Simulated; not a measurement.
# MgTe6Pd (element-swapped structure): how the settings move a single-point run, part 3 of 3

Aim: see which settings change the result for MgTe6Pd (element-swapped structure), by how much, and at what cost.

Reference level DFT PBE, plane waves, PAW, scalar-relativistic, no spin polarisation. The steps go on from the part before.

## 6. The same system, input altered

Contents of input.yaml:

```yaml
crystal:
  lattice:
    - [3.310251, 5.733515, 0.0]
    - [-3.310251, 5.733515, 0.0]
    - [0.0, -3.822343, 5.973515]
  atoms:
    - { symbol: Te, position: [0.244, 0.624, 0.775] }
    - { symbol: Te, position: [0.907, 0.244, 0.775] }
    - { symbol: Te, position: [0.624, 0.907, 0.775] }
    - { symbol: Te, position: [0.756, 0.376, 0.225] }
    - { symbol: Te, position: [0.093, 0.756, 0.225] }
    - { symbol: Te, position: [0.376, 0.093, 0.225] }
    - { symbol: Mg, position: [0.5, 0.5, 0.5] }
    - { symbol: Pd, position: [0.0, 0.0, 0.0] }
  symmetry: { tolerance: 0.0003 }
kpoints:
  mp_grid: { grid: [1, 1, 1], shift: [0, 0, 0] }
magnetization:
  spin_polarized: false
scf:
  occupations: { method: fermi_dirac }
hamiltonian:
  pseudopotentials: { kind: paw }
  xc: pbe
basis:
  ecutwfc: 420
output:
  forces: true
  stress: true
  eigenvalues: true
```

The run is started by

```
> dft run input.yaml --threads 1 --pin off --max-ram 2560MiB --backend cpu --events-out ev --progress --plain --runs-dir out
```

Log (excerpt; [...] marks lines left out):

```text
Warning: crystal.lattice misses the space group found at crystal.symmetry.tolerance 3.0e-4 in a digit that the deck types, which is why this is a warning: making the lattice exact moves one of its numbers by a whole unit of that number's last typed decimal, or more. The operation that it [...]
Warning: RAYON_NUM_THREADS=1 ignored (pool sized by the plan → 1); use --threads N
[...]
Pseudopotentials: kind: paw
Pseudopotential: Te, paw, valence charge 16, recommended cutoff 420 eV (normal), Te.paw
Pseudopotential: Mg, paw, valence charge 10, recommended cutoff 420 eV (normal), Mg.paw
[...]
  atom   1  Te     2.58782096    -1.41102305    -2.09049923
  atom   2  Te    -0.07192872     2.94663013    -2.09049935
  atom   3  Te    -2.51589224    -1.53560726    -2.09049923
  atom   4  Te    -2.58782096     1.41102305     2.09049923
  atom   5  Te     0.07192872    -2.94663013     2.09049935
  atom   6  Te     2.51589224     1.53560726     2.09049923
  atom   7  Mg    -0.00000000    -0.00000000     0.00000000
  atom   8  Pd     0.00000000    -0.00000000     0.00000000
[...]
--- Stress (GPa, compression-positive) ---
        5.816828       0.000001      -0.000000
       -0.000001       5.816828       0.000000
        0.000000       0.000000      13.284247
  P = ⅓ Tr σ = 8.3060 GPa (83.060 kbar)
--- Band table (eV) ---
[...]
```

It took 2.8 s on 1 thread of Arm Neoverse V1, shared host; peak memory 0.37 GiB.

## 7. A look at that input

This run ends as converged, with warnings (structure snapped to symmetry). Its log warns: «crystal.lattice misses the space group found at crystal.symmetry.tolerance 3.0e-4 in a digit that the deck types ...»

The suspect setting: kpoints.mp_grid.grid is [1, 1, 1]. One k-point can't sample the Brillouin zone of so small a cell.

The way back: set kpoints.mp_grid.grid to [4, 4, 4].

Changing the k-point mesh moves the energy by -137.8 meV/atom, and the pressure goes from 11.1 to 8.3 GPa, a gap of 0.47 eV opens on the mesh and the largest force goes from 2.77 to 3.61 eV/Å. The energy is not variational in the mesh, so the sign tells nothing. A gap read on a mesh depends on which points the mesh holds, and a coarse mesh shifts the density too. Cost: 8 SCF cycles against 7, 2.8 s against 15 s.

## 8. All runs together

This closing draws on all 3 parts.

| run | ending | energy change | pressure (GPa) | gap (eV) | force (eV/Å) | cycles | time |
| --- | --- | --- | --- | --- | --- | --- | --- |
| reference | converged | 0 | 11.1 | 0.00 | 2.77 | 7 | 15 s |
| 1: mp_grid.grid [3, 3, 3], ecutwfc 44.1 Ry | converged | -11.1 meV/atom | 11.0 | 0.00 | 2.75 | 7 | 11 s |
| 2: chi_scale 0.3, dispersion d3bjatm, accuracy medium | converged | -420.1 meV/atom (offset of the dispersion model) | 8.8 | 0.00 | 2.80 | 12 | 26 s |
| 3: starting moments, spin_polarized true, pseudopotentials.kind nc, pseudopotentials.accuracy standard | converged | not comparable | 8.1 | 0.00 | 2.31 | 15 | 64 s |
| 4: mp_grid.grid [1, 1, 1] | converged | -137.8 meV/atom | 8.3 | 0.47 | 3.61 | 8 | 2.8 s |

Times don't compare one to one where runs were asked for different outputs or read a saved state (see the inputs); cycles may leave out searches for a lower state.

Residual by cycle in the longest SCF loop of each run; runs are numbered as in the table. The quantity is the density residual dr2, in eV.

| cycle | reference | run 1 | run 2 | run 3 | run 4 |
| --- | --- | --- | --- | --- | --- |
| 1 | 0.0141 | 0.0138 | 413 | 297 | 0.513 |
| 2 | 0.00159 | 0.00145 | 126 | 45.4 | 0.0979 |
| 4 | 3.1e-5 | 2.5e-5 | 3.67 | 0.443 | 4.9e-4 |
| 5 | 2.9e-6 | 2.9e-6 | 0.559 | 0.186 | 6.4e-5 |
| 6 | 3.2e-7 | 2.5e-7 | 0.036 | 0.0585 | 3.2e-5 |
| 7 | 1.3e-8 | 9.9e-9 | 0.00258 | 0.0112 | 1.5e-6 |
| 9 | - | - | 1.1e-4 | 9.7e-4 | - |
| 10 | - | - | 1.2e-6 | 1.6e-4 | - |
| 11 | - | - | 9.1e-8 | 1.0e-5 | - |
| 12 | - | - | 1.7e-9 | 6.2e-6 | - |
| 14 | - | - | - | 7.2e-8 | - |
| 15 | - | - | - | 1.2e-8 | - |

**Reading.** Of the converged runs whose energies compare with the reference's, «mp_grid.grid [1, 1, 1]» moves the energy most (-137.8 meV/atom). Run 3 ran under the cutoff that the potentials recommend, as the log warns, so basis error is mixed into its values, and swamps them where the cutoff is far short.

Caveats on the reference run: the cell is far from equilibrium (11 GPa, forces up to 2.8 eV/Å), so its values aren't those of the relaxed material; the structure is made up and not relaxed.
